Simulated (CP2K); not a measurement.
# SnHClOF2 (SMILES [OH][Sn]([F])([F])[Cl]) at GFN1-xTB

What is the energy change on altering one bond length of SnHClOF2 at GFN1-xTB? 

Program for the calculation: CP2K 2026.2.

8 further runs of the same task are left out: 3 that didn't finish, 5 set aside as unsound or not needed. Runs told in other sessions of the task aren't counted.

## Step 1: The molecule

The species is SnHClOF2 (6 atoms), meant as a singlet with charge 0. SMILES: `[OH][Sn]([F])([F])[Cl]`. The shape is that of a PBE0-D4/def2-TZVP optimisation. This is one conformer, not always the lowest.

Bond lengths: O1–Sn2 1.922 Å, Sn2–F3 1.884 Å, Sn2–F4 1.892 Å, Sn2–Cl5 2.279 Å, O1–H6 0.962 Å. Angles: O1–Sn2–F3 106.5°, O1–Sn2–F4 110.4°, O1–Sn2–Cl5 114.9°, F3–Sn2–F4 106.2°, F3–Sn2–Cl5 110.3°, F4–Sn2–Cl5 108.2°, Sn2–O1–H6 113.6°.

## Step 2: A single-point energy at GFN1-xTB

molecule.xyz

```xyz
6

O     -0.464000     0.283900     1.476300
Sn     0.252400    -0.175700    -0.247500
F      1.982500    -0.856500     0.056700
F     -0.743300    -1.587100    -1.019700
Cl     0.329400     1.540600    -1.744400
H     -1.315000     0.730600     1.432500
```

run.inp

```
&GLOBAL
 PROJECT run
 RUN_TYPE ENERGY
 PRINT_LEVEL MEDIUM
&END

&FORCE_EVAL
 METHOD QS
 &DFT
  &QS
   METHOD XTB
   EPS_DEFAULT 1.0E-10
   &XTB
    GFN_TYPE TBLITE
    &TBLITE
     METHOD GFN1
    &END
    CHECK_ATOMIC_CHARGES F
   &END
  &END
  ! no periodic images
  &POISSON
   PERIODIC NONE
   POISSON_SOLVER ANALYTIC
  &END
  ! SCF settings
  &SCF
   SCF_GUESS ATOMIC
   EPS_SCF 1.0E-06
   MAX_SCF 150
   ADDED_MOS 2
   &DIAGONALIZATION
    ALGORITHM STANDARD
   &END
   &MIXING
    METHOD DIRECT_P_MIXING
    ALPHA 0.4
   &END
   &SMEAR ON
    METHOD FERMI_DIRAC
    ELECTRONIC_TEMPERATURE [K] 300
   &END
  &END
  &PRINT
   &MOMENTS
    PERIODIC F
    REFERENCE COM
    MAX_MOMENT 1
   &END
   &MO ON
    ENERGIES T
    OCCUPATION_NUMBERS T
    NDIGITS 6
    &EACH
     QS_SCF 0
    &END
    ADD_LAST NUMERIC
   &END
   &HIRSHFELD OFF
   &END
  &END
 &END
 &SUBSYS
  ! box in angstrom
  &CELL
   ABC 15.3 15.1 15.2
   PERIODIC NONE
  &END
  &TOPOLOGY
   COORD_FILE_NAME molecule.xyz
   COORD_FILE_FORMAT XYZ
   &CENTER_COORDINATES
   &END
  &END
 &END
&END
```

Command:

```console
OMP_NUM_THREADS=1 cp2k.psmp run.inp > run.out
```

Log:

```text
CP2K| version string:                                       CP2K version 2026.2
[...]
 GLOBAL| Method name                                                        CP2K
[...]
 GLOBAL| Run type                                                         ENERGY
[...]
                             - Atoms:                                          6
[...]
                             - Spherical basis functions:                     32
[...]
 Number of electrons:                                                         32
[...]
  *** SCF run converged in    13 steps ***
[...]
  Fermi energy:                                                -0.41303063871544
[...]
 TB_DIPOLE| Moment [Debye]         -1.67877256       3.44777740      -1.11983399
 TB_DIPOLE| Derivative [a.u.]       0.00000000       0.00000000       0.00000000
[...]
 ENERGY| Total FORCE_EVAL ( QS ) energy [hartree]            -22.292309760302434
[...]
```

It took 0.28 s on 1 thread of Arm Neoverse V1, shared host.

## Step 3: The distorted shape at the same level

molecule.xyz

```xyz
6

O      0.216798    -0.073459     1.511340
Sn     0.933198    -0.533059    -0.212460
F      2.663298    -1.213859     0.091740
F     -0.062502    -1.944459    -0.984660
Cl     1.010198     1.183241    -1.709360
H     -1.315000     0.730600     1.432500
```

gas.inp

```
&GLOBAL
    PROJECT_NAME gas
    RUN_TYPE ENERGY
    PRINT_LEVEL MEDIUM
&END GLOBAL

&FORCE_EVAL
    METHOD Quickstep
    &DFT
        ! Quickstep
        &QS
            METHOD XTB
            EPS_DEFAULT 1.0E-10
            &XTB
                GFN_TYPE TBLITE
                &TBLITE
                    METHOD GFN1
                &END TBLITE
                CHECK_ATOMIC_CHARGES F
            &END XTB
        &END QS
        ! isolated system
        &POISSON
            PERIODIC NONE
            POISSON_SOLVER ANALYTIC
        &END POISSON
        ! self-consistent field
        &SCF
            SCF_GUESS ATOMIC
            EPS_SCF 1.0E-06
            MAX_SCF 150
            ADDED_MOS 2
            &DIAGONALIZATION
                ALGORITHM STANDARD
            &END DIAGONALIZATION
            &MIXING
                METHOD DIRECT_P_MIXING
                ALPHA 0.4
            &END MIXING
            &SMEAR ON
                METHOD FERMI_DIRAC
                ELECTRONIC_TEMPERATURE [K] 300
            &END SMEAR
        &END SCF
        &PRINT
            &MOMENTS
                PERIODIC F
                REFERENCE COM
                MAX_MOMENT 1
            &END MOMENTS
            &MO ON
                ENERGIES T
                OCCUPATION_NUMBERS T
                NDIGITS 6
                &EACH
                    QS_SCF 0
                &END EACH
                ADD_LAST NUMERIC
            &END MO
            &HIRSHFELD OFF
            &END HIRSHFELD
        &END PRINT
    &END DFT
    ! atoms, cell and kinds
    &SUBSYS
        ! box in angstrom
        &CELL
            ABC 16 15.1 15.2
            PERIODIC NONE
        &END CELL
        &TOPOLOGY
            COORD_FILE_NAME molecule.xyz
            COORD_FILE_FORMAT XYZ
            &CENTER_COORDINATES
            &END CENTER_COORDINATES
        &END TOPOLOGY
    &END SUBSYS
&END FORCE_EVAL
```

Command:

```console
OMP_NUM_THREADS=1 cp2k.psmp -i gas.inp -o gas.out
```

Log:

```text
CP2K| version string:                                       CP2K version 2026.2
[...]
 GLOBAL| Method name                                                        CP2K
[...]
 GLOBAL| Run type                                                         ENERGY
[...]
                             - Atoms:                                          6
[...]
                             - Spherical basis functions:                     32
[...]
 Number of electrons:                                                         32
[...]
  *** SCF run converged in    19 steps ***
[...]
  Fermi energy:                                                -0.44278243768517
[...]
 TB_DIPOLE| Moment [Debye]         -3.08530988       4.04208574      -0.45906650
 TB_DIPOLE| Derivative [a.u.]       0.00000000       0.00000000       0.00000000
[...]
 ENERGY| Total FORCE_EVAL ( QS ) energy [hartree]            -22.147524842804565
[...]
```

It took 0.28 s on 1 thread of Arm Neoverse V1, shared host.

## Step 4: Summary of results

At GFN1-xTB:

| quantity | value |
| --- | --- |
| first shape: total energy | -22.29231 Eh |
| first shape: dipole moment (from atomic charges alone) | 3.99 D |
| first shape: HOMO energy | -13.81 eV |
| first shape: LUMO energy | -10.36 eV |
| first shape: HOMO–LUMO gap | 3.45 eV |
| first shape: dispersion energy | -4.57 kJ/mol |
| distorted shape: total energy | -22.14752 Eh |
| distorted shape: dipole moment (from atomic charges alone) | 5.11 D |
| distorted shape: HOMO energy | -13.57 eV |
| distorted shape: LUMO energy | -11.17 eV |
| distorted shape: HOMO–LUMO gap | 2.40 eV |
| distorted shape: dispersion energy | -5.04 kJ/mol |
| energy change with the O1–H6 bond stretched from 0.962 to 1.732 Å | 3.940 eV |

In words: One bond (distorted shape) is far stretched, which a spin-restricted single reference describes badly. With the O1–H6 bond stretched from 0.962 to 1.732 Å the energy rises by 3.94 eV (91 kcal/mol). The first shape isn't relaxed at this level, so the change isn't measured from a minimum. A restricted reference can't describe the breaking bond well at this length. The dipole (first shape) comes from point charges on the atoms alone, without atomic dipoles, so it is partial. The dipole (distorted shape) comes from point charges on the atoms alone, without atomic dipoles, so it is partial.
